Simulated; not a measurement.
**BaS (P6_3/mmc, relaxed from the wurtzite prototype): independent-particle optics**

Aim: the dielectric function of BaS (P6_3/mmc, relaxed from the wurtzite prototype) in the independent-particle picture, and how it depends on the functional and on the gap. Plan: HSE06 for the gap; optics with PBE on 6×6×4; optics with r2SCAN on 6×6×4; optics with PBE and scissors to the HSE06 gap on 6×6×4; optics with PBE with spin-orbit coupling on 6×6×4.

Program: an electronic-structure code. Level of theory: plane waves, PAW; no local fields, no excitons. These are calculated values, not measurements.

## 1. The structure to begin with

The structure is hexagonal, space group P6_3/mmc (No. 194). Conventional cell: a = 5.382 Å, b = 5.382 Å, c = 6.383 Å, α = 90.00°, β = 90.00°, γ = 120.00°. Ba (site symmetry -6m2) is surrounded by 5 S at 3.11 to 3.19 Å. S (site symmetry -6m2) has 5 Ba at 3.11 to 3.19 Å in its first shell of neighbours.

As a file:

```xyz
4
Lattice="5.3819 0.0000 0.0000 -2.6909 4.6608 0.0000 0.0000 0.0000 6.3833" Properties=species:S:1:pos:R:3 pbc="T T T"
Ba    0.0000    3.1072   -0.3990
Ba    2.6909    1.5536    2.7927
S     0.0000    3.1072    2.7927
S     2.6909    1.5536    5.9844
```

Cell and atoms come from an earlier r2SCAN relaxation. Spin-orbit coupling, which matters for Ba, is in the runs so named alone.

## 2. A hybrid for the gap

Contents of input.yaml:

```yaml
crystal:
  lattice:
    - [5.3818569276, 0.0, 0.0]
    - [-2.6909284638, 4.6608248189, 0.0]
    - [0.0, 0.0, 6.3833272721]
  atoms:
    - { symbol: Ba, position: [0.3333333333, 0.6666666667, -0.0625] }
    - { symbol: Ba, position: [0.6666666667, 0.3333333333, 0.4375] }
    - { symbol: S, position: [0.3333333333, 0.6666666667, 0.4375] }
    - { symbol: S, position: [0.6666666667, 0.3333333333, 0.9375] }
kpoints:
  mp_grid: { grid: [6, 6, 2] }
  band_path:
    path:
      - [0.0, 0.0, 0.0]
      - [0.5, 0.0, 0.0]
      - [0.3333333333, 0.3333333333, 0.0]
      - [0.0, 0.0, 0.5]
      - [0.5, 0.0, 0.5]
      - [0.3333333333, 0.3333333333, 0.5]
    npoints: 1
hamiltonian:
  xc: hse06
scf:
  occupations: { method: fixed }
  n_extra_bands: 5
output:
  forces: true
  stress: true
  eigenvalues: true
  write_density: true
  write_potential: true
  elf: true
  volumetric_format: npy
```

The run is started by

```
> dft run input.yaml --threads 4 --pin off --max-ram 3686MiB --backend cpu --events-out ev --progress --plain --runs-dir out
```

The program printed, cut to the lines that bear on the results:

```text
Warning: output.stress: scf.convergence.dr2_threshold = 1e-7 eV (the SCF's general default) is looser than the 4e-10 eV advised for a printed stress (1e-10 eV for each atom of the cell: 4). What an SCF threshold leaves in a stress goes as its square root, and in the free energy as the [...]
Warning: output.stress: scf.exx.energy_threshold = 1e-6 eV is looser than the 4e-8 eV advised for a stress under a hybrid functional (1e-8 eV for each atom of the cell: 4). Every SCF of the exchange loop can meet its threshold on dr2 while the loop round them stops early: no threshold on [...]
Warning: RAYON_NUM_THREADS=4 ignored (pool sized by the plan → 4); use --threads N
scf.n_extra_bands = 5 over 16 filled bands (N_el = 32.0): the run solves 21 bands
[...]
Pseudopotentials: kind: paw
Pseudopotential: Ba, paw, valence charge 10, recommended cutoff 420 eV (normal), Ba.paw
Pseudopotential: S, paw, valence charge 6, recommended cutoff 420 eV (normal), S.paw
Functional definition: HSE06
[...]
Stability not checked: this state was not tested for a lower state beside it, because the functional holds exact exchange (a hybrid, or Hartree-Fock), whose exchange loop this test does not read (fock_operator; see scf.lower_state_search)
Free energy (F): -13722.430234 eV
Frozen-core exchange: fock
[...]
E sigma→0 (E₀):  -13722.430234 eV
Fermi energy:    3.347734 eV
[...]
--- Forces (eV/Å), atoms counted from 1 ---
  atom   1  Ba     0.00000000    -0.00000000     0.00000000
  atom   2  Ba     0.00000000     0.00000000     0.00000000
  atom   3  S     -0.00000000    -0.00000000     0.00000000
  atom   4  S     -0.00000000     0.00000000     0.00000000
[...]
--- Stress (GPa, compression-positive) ---
       -0.283559       0.000000       0.000000
        0.000000      -0.283559       0.000000
        0.000000       0.000000       0.312596
  P = ⅓ Tr σ = -0.0848 GPa (-0.848 kbar)
--- Band table (eV; the first three rows and the last of 14) ---
  k-point 0: bands = ["-24.5465", "-24.4883", "-9.0141", "-8.8261", "-8.8261", "-8.6536", "-8.6536", "-8.5520", "-7.9267", "-7.8509", "2.4238", "2.4238", "2.4787", "2.4787", "2.9252", "3.3477", "7.0370", "8.1275", "8.1275", "9.3140", "9.9421"]
[...]
```

Run time: 43 s. Hardware: 4 threads of AMD EPYC 9R45 (Zen 5), shared host; peak memory 2.7 GiB.

HSE06 puts the least direct gap over the mesh and the named points at 3.593 eV, and the least gap at 3.483 eV.

## 3. Optics, PBE

Contents of input.yaml:

```yaml
crystal:
  lattice:
    - [5.3818569276, 0.0, 0.0]
    - [-2.6909284638, 4.6608248189, 0.0]
    - [0.0, 0.0, 6.3833272721]
  atoms:
    - { symbol: Ba, position: [0.3333333333, 0.6666666667, -0.0625] }
    - { symbol: Ba, position: [0.6666666667, 0.3333333333, 0.4375] }
    - { symbol: S, position: [0.3333333333, 0.6666666667, 0.4375] }
    - { symbol: S, position: [0.6666666667, 0.3333333333, 0.9375] }
kpoints:
  mp_grid: { grid: [6, 6, 4] }
hamiltonian:
  xc: pbe
scf:
  occupations: { method: fixed }
output:
  optics:
    e_range: [0, 15]
    de: 0.05
    sigma: 0.1
    bands: { spectra_wanted_up_to: 15 }
```

The run is started by

```
> dft run input.yaml --threads 4 --pin off --max-ram 3686MiB --backend cpu --events-out ev --progress --plain --runs-dir out
```

The program printed:

```text
Warning: RAYON_NUM_THREADS=4 ignored (pool sized by the plan → 4); use --threads N
Engine: dft, x86_64-unknown-linux-gnu
[... 3 set-up lines as earlier in the session ...]
Functional definition: PBE
  parameter kappa = 0.804
  parameter beta = 0.06672455060314922
  exchange = pbe_x(kappa = kappa, mu = beta*pi^2/3)
  correlation = pbe_c(beta = beta)
Crystal: 4 atoms, lattice volume = 160.119 Å³
Basis set: ecut = 420 eV, 3087 PW (Γ)
Bands: 20, of which v1, the nominal top of the filled ones, is band 16 counted from 1 (15 counted from 0)
Symmetry: 24 space group operations
Space group: P63/mmc (ITA 194), of the structure as read, at distance tolerance 5.4e-5 Å
k-points: 21 of 144
Non-local potential: Ba, projectors of the file, l = 0: 3, l = 1: 2, l = 2: 2, l = 3: 2
Non-local potential: S, projectors of the file, l = 0: 2, l = 1: 2, l = 2: 2
PAW form: soft (Blöchl's): semilocal exchange-correlation on the pseudo side does not see the compensation charge
PAW one-centre angular grid: Ba, 194 points (default); XC on 64 Gauss nodes
PAW one-centre angular grid: S, 110 points (default); XC on 64 Gauss nodes
Initial density: superposition of atomic densities (neutral atoms: chi_scale 0, normalization atom), corrected by the library's trained network
Initial wavefunctions: pseudopotential atomic-orbital guess
Functional: x = pbe(κ = 0.804, μ = 0.2195149727645171), c = pbe(β = 0.06672455060314922)
SCF iter   1: F=—  HF=-13711.327742 eV  |F-HF|=—  |Δ(HF+E_count)|=         —  Δρ=6.65e-4  dr2=8.69e-4  ethr=1.77e-3  ⟨swp⟩=6.0  Hψ=2117  notcnv=0  defer=25
preconditioner: auto → Resta (q_TF=auto, 2.086 Å⁻¹)  ε∞=3.1  [insulator: Δε(μ)=2.560 eV  Ē_g=10.832 eV  n_scr=22 (ndim 8)  ℏωp=15.5 eV  f_vac=0.129  ε∞_Penn≈3.1]
SCF iter   2: F=—  HF=-13711.327519 eV  |F-HF|=—  |Δ(HF+E_count)|=   2.23e-4  Δρ=3.78e-4  dr2=3.78e-4  ethr=2.71e-6  ⟨swp⟩=2.1  Hψ=951  notcnv=0  defer=41
SCF iter   3: F=—  HF=-13711.328238 eV  |F-HF|=—  |Δ(HF+E_count)|=   7.19e-4  Δρ=9.06e-5  dr2=2.90e-5  ethr=1.18e-6  ⟨swp⟩=3.0  Hψ=782  notcnv=0  defer=40
SCF iter   4: F=—  HF=-13711.328311 eV  |F-HF|=—  |Δ(HF+E_count)|=   7.29e-5  Δρ=3.06e-5  dr2=2.54e-6  ethr=9.06e-8  ⟨swp⟩=2.4  Hψ=684  notcnv=0  defer=39
SCF iter   5: F=—  HF=-13711.328317 eV  |F-HF|=—  |Δ(HF+E_count)|=   5.65e-6  Δρ=1.26e-5  dr2=6.23e-7  ethr=7.93e-9  ⟨swp⟩=2.6  Hψ=719  notcnv=0  defer=29
SCF iter   6: F=—  HF=-13711.328317 eV  |F-HF|=—  |Δ(HF+E_count)|=   4.62e-7  Δρ=4.48e-6  dr2=2.95e-8  ethr=1.95e-9  ⟨swp⟩=2.0  Hψ=587  notcnv=0  defer=29
SCF iter   7: F=—  HF=-13711.328317 eV  |F-HF|=—  |Δ(HF+E_count)|=   6.12e-8  Δρ=4.65e-7  dr2=6.82e-10  ethr=9.22e-11  ⟨swp⟩=2.8  Hψ=697  notcnv=0  defer=29
SCF iter   8: F=—  HF=-13711.328317 eV  |F-HF|=—  |Δ(HF+E_count)|=   2.68e-9  Δρ=1.31e-7  dr2=3.82e-11  ethr=2.13e-12  ⟨swp⟩=2.0  Hψ=716  notcnv=0  defer=29
SCF iter   9: F=-13711.328317 eV  HF=-13711.328317 eV  |F-HF|=1.82e-12  |Δ(HF+E_count)|=  1.38e-10  Δρ=2.26e-8  dr2=1.01e-12  ethr=1.00e-12  ⟨swp⟩=7.3  Hψ=2150  notcnv=0
SCF 1 converged in 9 iterations: F = -13711.328317 eV  dr2 = 1.01e-12
NSCF: frozen V_eff on 21 k-points
Optics k sum: 0 of 21 k-points
[...]
output.optics: what the bands over the 61 summed would add to eps1, eps2 and the energy-loss function is held between a lower and an upper bound (9 Lanczos steps). eps1, eps2 and their loss function (loss_summed_bands) are given on every row as the summed bands alone make them. Along an axis, on a row where the two bounds hold the loss function to about 1 % of the greater of itself and 0.5 % of |1/eps|, its cell (loss_completed) is given, with the completed eps1 and eps2 that it is formed of (a cell that is left empty reads nan in the table and null in the record). The two bounds hold it so along every axis on all 301 rows up to 15.000 eV. The run works to bound the rows up to 15.000 eV and no higher ones: a peak of the loss function over that energy may be left empty with no warning. To have the run work for it, set output.optics.bands.spectra_wanted_up_to to a higher energy. perfect_screening_sum, loss_f_sum_n_eff and, beside carriers, perfect_screening_limit are those of loss_summed_bands: over the bounded function the two sums would run over rows that are not all bounded, and lack what the bands left out lay past the top of the energy grid. Bounded is said of the bands left out alone, which are those that the basis at basis.ecutwfc holds: it says nothing of that cutoff, of the k-point mesh, of what the sum inside its cells errs by (eps2_relative_error), of the factors of all_electron_strengths, nor of how far the SCF is converged. The bands left out are taken at the k-points, and what their mean over the points' cells stands off that by is in neither bound: the run's estimate of it, which the test of a row counts in, is 0.08 % of |eps| at the most among the values given; where the mean stood off by over 0.5 % the points' spread read 0.1 to 3 times that
SCF converged after 9 iterations
Free energy (F): -13711.328317 eV
Harris-Foulkes:  -13711.328317 eV  (|F-HF|=1.82e-12)
Internal energy: -13711.328317 eV  (E = F + TS)
E sigma→0 (E₀):  -13711.328317 eV
Fermi energy:    3.985897 eV
--- Per-component energies (eV) ---
  E_band       = -162.750313
  E_kinetic    = 551.885106
  E_local      = -1120.344828  (includes V_loc(G=0)·N_el)
  E_nonlocal   = 170.374120
  E_hartree    = 382.839152
  E_xc         = -532.689160
  E_vxc        = -448.953511  (∫ρ·V_xc dr)
  E_paw        = -11652.206020  (= ΣΔE_a)
  E_vpaw       = -81.389505  (= ΣTr[D̂ρ^β])
  E_aug_tail   = -0.000000  (compensation charges beyond the density's cutoff)
  E_ewald      = -1511.186688
  E_smearing   = -0.000000  (= −TS)
  E_closure    = 0.000000  (closes the sum)
  Σ components = -13711.328317   (vs F -13711.328317, Δ=0.00e0)
--- Band table (eV; the first three rows and the last of 21) ---
  k-point 0: bands = ["-22.1565", "-22.1049", "-7.6323", "-7.4756", "-7.4756", "-7.3196", "-7.3196", "-7.2097", "-6.2366", "-6.1724", "3.1045", "3.1045", "3.1751", "3.1751", "3.6291", "3.9859", "6.8041", "7.7249", "7.7249", "8.8638"]
  k-point 1: bands = ["-22.1488", "-22.1123", "-7.7261", "-7.4810", "-7.4526", "-7.4526", "-7.3423", "-7.3423", "-5.9343", "-5.9189", "3.0657", "3.0657", "3.1206", "3.1206", "3.1994", "3.3283", "7.1292", "8.2239", "8.2239", "8.7564"]
  k-point 2: bands = ["-22.1304", "-22.1304", "-7.7371", "-7.7371", "-7.3974", "-7.3974", "-7.3974", "-7.3974", "-5.6925", "-5.6925", "2.8124", "2.8124", "3.0486", "3.0486", "3.0486", "3.0486", "7.7981", "7.7981", "9.4626", "9.4626"]
  k-point 20: bands = ["-22.1256", "-22.1256", "-8.1827", "-8.1827", "-7.4623", "-7.4623", "-7.2299", "-7.2299", "-5.2228", "-5.2228", "2.5148", "2.5148", "3.1923", "3.1923", "3.5878", "3.5878", "7.4004", "7.4004", "8.9333", "8.9333"]
```

Run time: 20 s. Hardware: 4 threads of AMD EPYC 9R45 (Zen 5), shared host; peak memory 1.3 GiB.

optics.tsv begins:

```
# eps_inf(xx yy zz) = 4.250199 4.250199 4.465729
# eps_inf_bands = all
# eps_inf_summed_bands(xx yy zz) = 4.227014 4.227014 4.441645
# eps_inf_completed(xx yy zz) = 4.250199 4.250199 4.465729
# eps2_relative_error = 0.0019
# eps_inf_relative_error = 0.0038
# f_sum_n_eff(xx yy zz) = 28.644849 28.644849 28.527458 of n_electrons = 32.000000
# n_bands = 61
# n_bands_set_by = photon_energy
# valid_up_to_ev = 16.634199
# least_direct_gap_ev = 2.669241e0 at k(fractional) = 0.333333 0.333333 0.000000, k_point = 18, channel = 0, bands = 15 16 (counted from 0)
```

The dielectric function from optics.tsv (yy equals xx), one row in 9 (narrow peaks fall between the rows):

```tsv
E (eV)	ε₂ xx	ε₂ zz	ε₁ xx	ε₁ zz
2.45	0.00	0.00	5.09	5.73
2.90	0.16	1.54	5.96	6.61
3.35	0.92	2.37	6.57	6.00
3.80	2.43	2.56	7.94	5.54
4.25	5.64	2.42	6.03	5.21
4.70	4.33	3.44	3.31	5.88
5.15	3.06	5.42	3.90	5.70
5.60	3.90	6.97	5.49	4.33
6.05	6.92	5.15	3.22	2.35
6.50	6.94	7.63	1.74	2.19
6.95	5.58	5.83	-0.93	-1.57
7.40	2.99	4.02	-2.39	0.03
7.85	1.25	2.66	-0.35	-2.36
8.30	1.82	2.05	-0.18	-0.60
8.75	2.67	2.10	0.05	-0.72
9.20	1.60	1.64	-0.03	-0.73
9.65	1.31	1.01	-0.03	-0.50
10.10	1.11	1.00	0.41	-0.15
10.55	1.13	0.56	0.14	0.01
11.00	0.79	0.39	0.63	0.40
11.45	1.00	0.46	0.95	0.88
11.90	0.91	0.51	0.73	0.95
12.35	0.68	0.53	1.18	1.19
12.80	1.34	1.06	1.22	1.49
13.25	1.22	0.91	0.92	1.45
13.70	0.86	1.09	1.17	1.64
14.15	1.36	1.41	1.28	1.47
14.60	1.49	1.87	1.28	1.19
```

Tallest peaks of ε₂ (mean of the periodic axes): 4.8 at 4.35 eV, 6.5 at 5.95 eV, 7.5 at 6.60 eV.

[end of part 1 of 3]
